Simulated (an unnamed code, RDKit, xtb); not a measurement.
# C4H11AlO: which of the isomers drawn lies lowest?

Which of a sample of isomers of C4H11AlO is the most stable in the gas at 298.15 K, and what are its properties? The sample is small against all isomers, and the most stable one of this formula need not be in it.

The funnel: GFN2-xTB relaxations, single points with a density functional, relaxations at B3LYP/def2-SVP, harmonic vibrations (at GFN2-xTB), and a last energy at a higher level. All values are calculated.

2 further runs of the same task are left out: 2 set aside as unsound or not needed.

## Step 1: Possible bonding patterns

Isomers were taken from a list of plausible structures; this is a sample, not all of them. That gives 4 candidates.

```
label                   SMILES     spin
 c103       C[CH2][AlH][CH2]OC  singlet
 c842  CO[CH2][Al]([CH3])[CH3]  singlet
 c916    CO[C@@H](C)[AlH][CH3]  singlet
 c918    C[CH2][Al]([CH3])[O]C  singlet
```

Candidates are built by distance geometry, with a force field where one applies, in up to four conformers (letters a to d).

## Step 2: Cheap relaxation of all starts

All 15 starts are relaxed the same way. One of them, c842a (taken from a list of positional isomers, embedded by distance geometry and UFF), in full:

Contents of start.xyz:

```xyz
17
c842a
C     -1.279535     0.190323    -2.567687
C      0.234405    -0.596966    -1.060962
C      2.446981    -1.560771     1.365744
C      0.085353     0.980471     2.003417
Al     0.908896    -0.417021     0.752886
O     -0.800431     0.284469    -1.260917
H     -0.556684     0.397248    -3.353108
H     -1.739098    -0.876086    -2.757830
H     -2.168711     0.865474    -2.715532
H     -0.124409    -1.663247    -1.151742
H      1.107149    -0.374832    -1.758663
H      2.137815    -2.114489     2.289278
H      2.803120    -2.199958     0.606826
H      3.281484    -0.853578     1.692720
H     -0.959273     0.674244     2.148649
H      0.198178     1.965284     1.540904
H      0.606652     0.921786     2.963643
```

Command:

```bash
$ xtb start.xyz --gfn 2 --opt
```

The log of the run, cut to the lines that bear on the results:

```text
* xtb version 6.7.1
[...]
          :  # basis functions                  41          :
[...]
          :  # electrons                        36          :
[...]
          :  Hamiltonian                  GFN2-xTB          :
[...]
          :  net charge                          0          :
          :  unpaired electrons                  0          :
[...]
   *** convergence criteria satisfied after 13 iterations ***
[...]
   *** GEOMETRY OPTIMIZATION CONVERGED AFTER 19 ITERATIONS ***
[...]
   *** convergence criteria satisfied after 3 iterations ***
[...]
         ::                     SUMMARY                     ::
         :::::::::::::::::::::::::::::::::::::::::::::::::::::
         :: total energy             -19.253037803711 Eh    ::
         :: gradient norm              0.000905207803 Eh/a0 ::
         :: HOMO-LUMO gap              3.772194813204 eV    ::
         ::.................................................::
         :: SCC energy               -19.471969705308 Eh    ::
         :: -> isotropic ES            0.038094151400 Eh    ::
         :: -> anisotropic ES          0.006153741269 Eh    ::
         :: -> anisotropic XC          0.001824149563 Eh    ::
         :: -> dispersion             -0.008585926054 Eh    ::
         :: repulsion energy           0.218931901597 Eh    ::
         :: add. restraining           0.000000000000 Eh    ::
         :: total charge              -0.000000000000 e     ::
         :::::::::::::::::::::::::::::::::::::::::::::::::::::
[...]
        18        2.0000           -0.3458413              -9.4108 (HOMO)
        19                         -0.2072156              -5.6386 (LUMO)
[...]
     #   Z          covCN         q      C6AA      α(0)
     1   6 C        3.633     0.032    20.427     6.506
     2   6 C        3.532    -0.073    23.158     7.069
     3   6 C        3.608    -0.220    25.513     7.297
     4   6 C        3.605    -0.211    25.336     7.275
     5  13 Al       3.194     0.278    95.398    19.903
     6   8 O        2.389    -0.219    17.607     5.667
     7   1 H        0.924     0.040     2.443     2.444
     8   1 H        0.924     0.040     2.443     2.444
     9   1 H        0.925     0.056     2.250     2.346
    10   1 H        0.923     0.014     2.833     2.632
    11   1 H        0.923     0.014     2.830     2.631
    12   1 H        0.924     0.027     2.635     2.538
    13   1 H        0.924     0.050     2.325     2.384
    14   1 H        0.924     0.027     2.636     2.539
[...]
     #   Z sym  total        # sym  WBO       # sym  WBO       # sym  WBO
 ---------------------------------------------------------------------------
     1   6 C    3.951 --     9 H    0.978     7 H    0.977     8 H    0.977
                             6 O    0.969
     2   6 C    3.705 --    10 H    0.952    11 H    0.952     6 O    0.886
                             5 Al   0.771
     3   6 C    3.913 --     5 Al   0.951    14 H    0.945    12 H    0.945
                            13 H    0.930
     4   6 C    3.925 --     5 Al   1.005    17 H    0.940    15 H    0.925
                            16 H    0.925
     5  13 Al   3.657 --     4 C    1.005     3 C    0.951     2 C    0.771
                             6 O    0.492
     6   8 O    2.419 --     1 C    0.969     2 C    0.886     5 Al   0.492
     7   1 H    0.998 --     1 C    0.977
     8   1 H    0.998 --     1 C    0.977
[...]
molecular dipole:
                 x           y           z       tot (Debye)
 q only:       -0.433       0.238      -0.363
   full:       -0.663       0.373      -0.543       2.374
molecular quadrupole (traceless):
[...]
          | TOTAL ENERGY              -19.253037803711 Eh   |
          | GRADIENT NORM               0.000905207803 Eh/α |
          | HOMO-LUMO GAP               3.772194813204 eV   |
           -------------------------------------------------
[...]
```

## Step 3: What the search left

15 of the 15 relaxations converged; 5 ended on a minimum already found. 10 distinct structures remain:

```
label  start                       SMILES after     spin  energy (kcal/mol)           note
c918b  drawn              C[CH2][Al]([CH3])[O]C  singlet                0.0               
c918a  drawn              C[CH2][Al]([CH3])[O]C  singlet                0.8               
c916d  drawn  [CH3][CH]1[O]([CH3])[AlH]1[CH3] ‡  singlet               28.2  bonds changed
c916c  drawn  [CH3][CH]1[O]([CH3])[AlH]1[CH3] ‡  singlet               28.5  bonds changed
c103d  drawn   [CH3][CH2][AlH]1[CH2][O]1[CH3] ‡  singlet               35.1  bonds changed
c103a  drawn   [CH3][CH2][AlH]1[CH2][O]1[CH3] ‡  singlet               35.1  bonds changed
c103b  drawn   [CH3][CH2][AlH]1[CH2][O]1[CH3] ‡  singlet               35.3  bonds changed
c842a  drawn  [CH3][O]1[CH2][Al]1([CH3])[CH3] ‡  singlet               50.0  bonds changed
c842c  drawn            CO[CH2][Al]([CH3])[CH3]  singlet               53.7               
c842b  drawn            CO[CH2][Al]([CH3])[CH3]  singlet               53.7
```

‡ marks the bonded skeleton alone, with all bonds drawn single: no Lewis structure was assigned that passes a check against the bond lengths.

## Step 4: Second filter: single points

A choice of the minima (the low ones first, few conformers of a pattern, up to a cap) and the lowest that fell apart get a single point at r2SCAN-D4/def2-SVP on the tight-binding geometry, and one at HF/STO-3G for comparison. The lowest singlets are also tried as triplets at the same geometry (label ending in t). The first, c918b:

Contents of input.yaml:

```yaml
crystal:
  periodic: [false, false, false]
  atoms:
    - {symbol: C, position_ang: [-0.189204, -1.655853, 0.804710]}
    - {symbol: C, position_ang: [0.416292, -0.625461, -0.153922]}
    - {symbol: C, position_ang: [1.355835, 1.253887, 2.724208]}
    - {symbol: C, position_ang: [2.649213, 2.965775, -1.093877]}
    - {symbol: Al, position_ang: [1.303300, 0.943908, 0.749714]}
    - {symbol: O, position_ang: [2.029672, 2.046695, -0.246013]}
    - {symbol: H, position_ang: [-0.679269, -2.463670, 0.258319]}
    - {symbol: H, position_ang: [-0.928311, -1.191439, 1.455888]}
    - {symbol: H, position_ang: [0.581343, -2.093805, 1.437159]}
    - {symbol: H, position_ang: [1.136458, -1.129706, -0.813589]}
    - {symbol: H, position_ang: [-0.371887, -0.261214, -0.828186]}
    - {symbol: H, position_ang: [0.879741, 2.202045, 2.990611]}
    - {symbol: H, position_ang: [0.854810, 0.468817, 3.291984]}
    - {symbol: H, position_ang: [2.384028, 1.315693, 3.091929]}
    - {symbol: H, position_ang: [3.532703, 3.388576, -0.608917]}
    - {symbol: H, position_ang: [1.957888, 3.777274, -1.335368]}
    - {symbol: H, position_ang: [2.955837, 2.476233, -2.021508]}
basis:
  gaussian: {orbitals: def2-SVP}
output: {orbitals: {seedname: orbitals}}
hamiltonian: {xc: {name: r2SCAN}, dispersion: d4}
total_charge: 0
scf: {lower_state_search: off}
```

Command:

```bash
$ dft run input.yaml --threads 2 --pin off --max-ram 5220MiB --events-out events.jsonl --progress --plain --runs-dir runs
```

The log of the run, cut to the lines that bear on the results:

```text
Warning: RAYON_NUM_THREADS=2 ignored (pool sized by the plan → 2); use --threads N
Functional definition: r2SCAN
  name "r2SCAN"
[...]
1606 factors; their error is unknown
[...]
mean field -12961.43930861 eV, -476.3241090122 hartree, gradient 6.8e-6 eV, S^2 0.000000; 0 other end points of the search recorded, 0 dependent functions left out
reference -12961.43932234 eV, -476.3241095170 hartree; 28, 28 occupied and 115, 115 virtual orbitals, 1606 factors
Total energy: -12961.52089831 eV, -476.3271073784 hartree
Checks for a lower state left out: stability, starts, cluster_reference, orbital_swaps, neighbouring_geometries, increment
```

Wall time 12 s (2 threads of Intel Xeon at 2.50GHz (Skylake/Cascade Lake), shared host); peak memory 0.18 GiB.

Relative energies in kcal/mol, each column from its lowest structure that stays in one piece:

```
 label                             SMILES     spin  GFN2-xTB  HF/STO-3G  r2SCAN-D4/def2-SVP
 c918a              C[CH2][Al]([CH3])[O]C  singlet       0.8        0.1                 0.0
 c918b              C[CH2][Al]([CH3])[O]C  singlet       0.0        0.0                 0.1
 c916c  [CH3][CH]1[O]([CH3])[AlH]1[CH3] ‡  singlet      28.5       21.7                43.6
 c916d  [CH3][CH]1[O]([CH3])[AlH]1[CH3] ‡  singlet      28.2       22.2                43.8
 c103a   [CH3][CH2][AlH]1[CH2][O]1[CH3] ‡  singlet      35.1       26.1                50.7
 c103d   [CH3][CH2][AlH]1[CH2][O]1[CH3] ‡  singlet      35.1       26.3                50.9
c918at              C[CH2][Al]([CH3])[O]C  triplet         –          –               111.8
c916ct  [CH3][CH]1[O]([CH3])[AlH]1[CH3] ‡  triplet         –          –               171.1
```

‡ marks the bonded skeleton alone, with all bonds drawn single: no Lewis structure was assigned that passes a check against the bond lengths.


## Step 5: Third filter: density-functional geometries

3 candidates are relaxed at B3LYP/def2-SVP (chosen among the lowest in one piece, one conformer a pattern). The first, c918a:

Contents of input.yaml:

```yaml
crystal:
  periodic: [false, false, false]
  atoms:
    - {symbol: C, position_ang: [-1.757126, 0.275324, -0.103272]}
    - {symbol: C, position_ang: [-0.622411, 0.552604, -1.097540]}
    - {symbol: C, position_ang: [2.408999, -0.933042, -2.165852]}
    - {symbol: C, position_ang: [1.439282, -1.654038, 2.049429]}
    - {symbol: Al, position_ang: [1.035966, -0.553983, -0.765512]}
    - {symbol: O, position_ang: [1.264943, -1.155610, 0.757708]}
    - {symbol: H, position_ang: [-1.404387, 0.389254, 0.920817]}
    - {symbol: H, position_ang: [-2.125237, -0.743214, -0.215546]}
    - {symbol: H, position_ang: [-2.593689, 0.959740, -0.253077]}
    - {symbol: H, position_ang: [-0.985848, 0.392189, -2.119270]}
    - {symbol: H, position_ang: [-0.374877, 1.621304, -1.052549]}
    - {symbol: H, position_ang: [3.405235, -0.624458, -1.835708]}
    - {symbol: H, position_ang: [2.202320, -0.418155, -3.105611]}
    - {symbol: H, position_ang: [2.478483, -2.001463, -2.390129]}
    - {symbol: H, position_ang: [0.469964, -1.793071, 2.535265]}
    - {symbol: H, position_ang: [1.957412, -2.615841, 2.014416]}
    - {symbol: H, position_ang: [2.034370, -0.955400, 2.643250]}
basis:
  gaussian: {orbitals: def2-SVP}
hamiltonian: {xc: {name: B3LYP}}
scf: {lower_state_search: off}
relax: {f_tol: 0.006}
```

Command:

```bash
$ dft run input.yaml --threads 2 --pin off --max-ram 5220MiB --events-out events.jsonl --progress --plain --runs-dir runs
```

The log of the run, cut to the lines that bear on the results:

```text
Warning: RAYON_NUM_THREADS=2 ignored (pool sized by the plan → 2); use --threads N
[...]
Functional definition: B3LYP
  name "B3LYP"
[...]
1565 factors; integrals over basis functions are off by at most 3.9e-4 eV
[...]
mean field -12966.84616867 eV, -476.5228074545 hartree, gradient 8.3e-6 eV, S^2 0.000000; 0 other end points of the search recorded, 0 dependent functions left out
[...]
reference -12966.84645765 eV, -476.5228180746 hartree; 28, 28 occupied and 115, 115 virtual orbitals, 1565 factors
relax step   1: F+E_penalty+E_count = -12966.84616867 eV  Δ(F+E_penalty+E_count) = +0.000e0 eV  max|allowed force component| = 1.389e0 eV/Å  Δτ_max = 0.0000 Å  (14 SCF iters, accepted)
[...]
relax step  16: F+E_penalty+E_count = -12966.94573792 eV  Δ(F+E_penalty+E_count) = -1.929e-4 eV  max|allowed force component| = 1.782e-2 eV/Å  Δτ_max = 0.0191 Å  (20 SCF iters, accepted)
[...]
Atom 8 at    -2.565237     0.735905    -0.197066 Å, force    -0.000058    -0.000031    -0.000022 eV/Å
Atom 9 at    -1.045016    -0.232202    -1.978774 Å, force    -0.000217    -0.000024     0.000011 eV/Å
Atom 10 at    -0.404114     1.282434    -1.402829 Å, force     0.000076    -0.000075    -0.000038 eV/Å
Atom 11 at     3.507325    -0.857817    -1.853047 Å, force    -0.000500    -0.000399    -0.001311 eV/Å
Atom 12 at     2.487397     0.176071    -2.894552 Å, force     0.001145    -0.000706     0.000657 eV/Å
Atom 13 at     2.273591    -1.580895    -2.904435 Å, force     0.000987     0.000948    -0.000093 eV/Å
Atom 14 at     0.211356    -1.237163     2.219897 Å, force    -0.000067     0.000130    -0.000026 eV/Å
Atom 15 at     1.270934    -2.672268     2.172121 Å, force     0.000100    -0.000013     0.000097 eV/Å
Atom 16 at     1.922730    -1.106410     2.708562 Å, force     0.000044     0.000183     0.000053 eV/Å
Dipole moment:    -0.136204     0.040773     0.035059 e Å
Checks for a lower state left out: stability, starts, cluster_reference, orbital_swaps, neighbouring_geometries, increment
```

It took 12 min on 2 threads of Intel Xeon at 2.50GHz (Skylake/Cascade Lake), shared host; peak memory 0.36 GiB.

Energy change by step (eV): 0.0000, -0.0759, -0.0928, -0.0942, -0.0949, -0.0960, -0.0965, -0.0972, -0.0980, -0.0985, -0.0987, -0.0990, -0.0992, -0.0994, -0.0994, -0.0996, -0.0996, -0.0998, -0.0951, -0.1005, -0.1037, -0.1027, -0.1074, -0.1116, -0.1168, -0.1206, -0.1259, -0.1299, -0.1313, -0.1318.

After the run. Bond lengths: C1–C2 1.537 Å, C2–Al5 1.973 Å, C3–Al5 1.958 Å, C4–O6 1.392 Å, Al5–O6 1.706 Å, C1–H7 1.103 Å, C1–H8 1.103 Å, C1–H9 1.104 Å, C2–H10 1.108 Å, C2–H11 1.109 Å, C3–H12 1.102 Å, C3–H13 1.103 Å, C3–H14 1.105 Å, C4–H15 1.107 Å, C4–H16 1.107 Å, C4–H17 1.106 Å. Some angles: C1–C2–Al5 119.2°, C2–Al5–C3 122.1°, C2–Al5–O6 122.2°, C3–Al5–O6 115.7°, C4–O6–Al5 146.0°, C1–C2–H10 110.1°, C1–C2–H11 110.0°, Al5–C2–H10 106.5°, Al5–C2–H11 106.3°, C2–C1–H7 111.8°.

## Step 6: After refinement

```
label     spin  r2SCAN-D4/def2-SVP (kcal/mol)  B3LYP/def2-SVP, relaxed (kcal/mol)     time
c918a  singlet                            0.0                                 0.0   12 min
c916c  singlet                           43.6                                42.8  4.7 min
c103a  singlet                           50.7                                49.2  5.6 min
```

c918a: Bond lengths: C1–C2 1.537 Å, C2–Al5 1.973 Å, C3–Al5 1.958 Å, C4–O6 1.392 Å, Al5–O6 1.706 Å, C1–H7 1.103 Å, C1–H8 1.103 Å, C1–H9 1.104 Å, C2–H10 1.108 Å, C2–H11 1.109 Å, C3–H12 1.102 Å, C3–H13 1.103 Å, C3–H14 1.105 Å, C4–H15 1.107 Å, C4–H16 1.107 Å, C4–H17 1.106 Å. Some angles: C1–C2–Al5 119.2°, C2–Al5–C3 122.1°, C2–Al5–O6 122.2°, C3–Al5–O6 115.7°, C4–O6–Al5 146.0°, C1–C2–H10 110.1°, C1–C2–H11 110.0°, Al5–C2–H10 106.5°, Al5–C2–H11 106.3°, C2–C1–H7 111.8°.

c916c: Some bond lengths: C2–C3 1.510 Å, C2–Al5 1.978 Å, C4–Al5 1.965 Å, C1–O6 1.419 Å, C2–O6 1.518 Å, Al5–O6 1.971 Å, C1–H7 1.102 Å, C1–H8 1.100 Å, C1–H9 1.104 Å, C2–H10 1.103 Å, C3–H11 1.106 Å, C3–H12 1.101 Å, C3–H13 1.103 Å, Al5–H14 1.593 Å, C4–H15 1.104 Å, C4–H16 1.105 Å. Some angles: C3–C2–Al5 130.6°, C3–C2–O6 110.9°, Al5–C2–O6 67.1°, C2–Al5–C4 122.9°, C2–Al5–O6 45.2°, C4–Al5–O6 113.7°, C1–O6–C2 119.1°, C1–O6–Al5 139.1°, C2–O6–Al5 67.7°, C2–C3–H11 113.3°.

c103a: Some bond lengths: C1–C2 1.538 Å, C2–Al5 1.973 Å, C3–Al5 1.975 Å, C3–O6 1.495 Å, C4–O6 1.417 Å, Al5–O6 1.975 Å, C1–H7 1.103 Å, C1–H8 1.104 Å, C1–H9 1.103 Å, C2–H10 1.108 Å, C2–H11 1.108 Å, Al5–H12 1.592 Å, C3–H13 1.102 Å, C3–H14 1.100 Å, C4–H15 1.103 Å, C4–H16 1.104 Å. Some angles: C1–C2–Al5 117.0°, C2–Al5–C3 122.9°, C2–Al5–O6 112.8°, C3–Al5–O6 44.5°, Al5–C3–O6 67.8°, C3–O6–C4 119.6°, C3–O6–Al5 67.8°, C4–O6–Al5 144.8°, C1–C2–H10 109.9°, C1–C2–H11 110.1°.

## Step 7: Vibrations and thermal terms

The lowest few in one piece go on as finalists. In this search the thermal terms come from GFN2-xTB at its own nearest minimum. The first, c918a:

Contents of start.xyz:

```xyz
17
c918a
C     -1.619564     0.234386     0.073740
C     -0.602739     0.240896    -1.079242
C      2.487781    -0.717882    -2.247663
C      1.236481    -1.582605     1.982878
Al     1.160471    -0.603661    -0.813211
O      1.621019    -1.295000     0.676536
H     -1.229326     0.749337     0.967675
H     -1.879692    -0.790987     0.386227
H     -2.565237     0.735905    -0.197066
H     -1.045016    -0.232202    -1.978774
H     -0.404114     1.282434    -1.402829
H      3.507325    -0.857817    -1.853047
H      2.487397     0.176071    -2.894552
H      2.273591    -1.580895    -2.904435
H      0.211356    -1.237163     2.219897
H      1.270934    -2.672268     2.172121
H      1.922730    -1.106410     2.708562
```

Command:

```bash
$ xtb start.xyz --gfn 2 --ohess tight
```

The log of the run, cut to the lines that bear on the results:

```text
* xtb version 6.7.1
[...]
          :  # basis functions                  41          :
[...]
          :  # electrons                        36          :
[...]
          :  Hamiltonian                  GFN2-xTB          :
[...]
          :  net charge                          0          :
          :  unpaired electrons                  0          :
[...]
   *** convergence criteria satisfied after 13 iterations ***
[...]
   *** GEOMETRY OPTIMIZATION CONVERGED AFTER 37 ITERATIONS ***
[...]
   *** convergence criteria satisfied after 3 iterations ***
[...]
         ::                     SUMMARY                     ::
         :::::::::::::::::::::::::::::::::::::::::::::::::::::
         :: total energy             -19.331497861230 Eh    ::
         :: gradient norm              0.000220543864 Eh/a0 ::
         :: HOMO-LUMO gap              3.879804523970 eV    ::
         ::.................................................::
         :: SCC energy               -19.568538007375 Eh    ::
         :: -> isotropic ES            0.048098129442 Eh    ::
         :: -> anisotropic ES          0.007452620682 Eh    ::
         :: -> anisotropic XC          0.002359612030 Eh    ::
         :: -> dispersion             -0.008069340920 Eh    ::
         :: repulsion energy           0.237040146145 Eh    ::
         :: add. restraining           0.000000000000 Eh    ::
         :: total charge               0.000000000000 e     ::
         :::::::::::::::::::::::::::::::::::::::::::::::::::::
[...]
        18        2.0000           -0.3540784              -9.6350 (HOMO)
        19                         -0.2114982              -5.7552 (LUMO)
[...]
molecular dipole:
                 x           y           z       tot (Debye)
 q only:        0.068      -0.065       0.099
   full:        0.067      -0.033       0.010       0.191
molecular quadrupole (traceless):
[...]
          | TOTAL ENERGY              -19.331497861238 Eh   |
          | TOTAL ENTHALPY            -19.181299402224 Eh   |
          | TOTAL FREE ENERGY         -19.230560845346 Eh   |
          | GRADIENT NORM               0.000220560928 Eh/α |
[...]
```

## Step 8: Thermal terms of the finalists

As xtb prints them, at 298.15 K, with its own treatment of low modes:

```
label                             SMILES     spin  lowest mode (cm⁻¹)  zero-point (kcal/mol)  G − E (kcal/mol)
c918a              C[CH2][Al]([CH3])[O]C  singlet                   7                   86.7              63.3
c916c  [CH3][CH]1[O]([CH3])[AlH]1[CH3] ‡  singlet                  63                   84.9              63.3
c103a   [CH3][CH2][AlH]1[CH2][O]1[CH3] ‡  singlet                  24                   85.4              63.7
```

‡ marks the bonded skeleton alone, with all bonds drawn single: no Lewis structure was assigned that passes a check against the bond lengths.

[end of part 1 of 2]
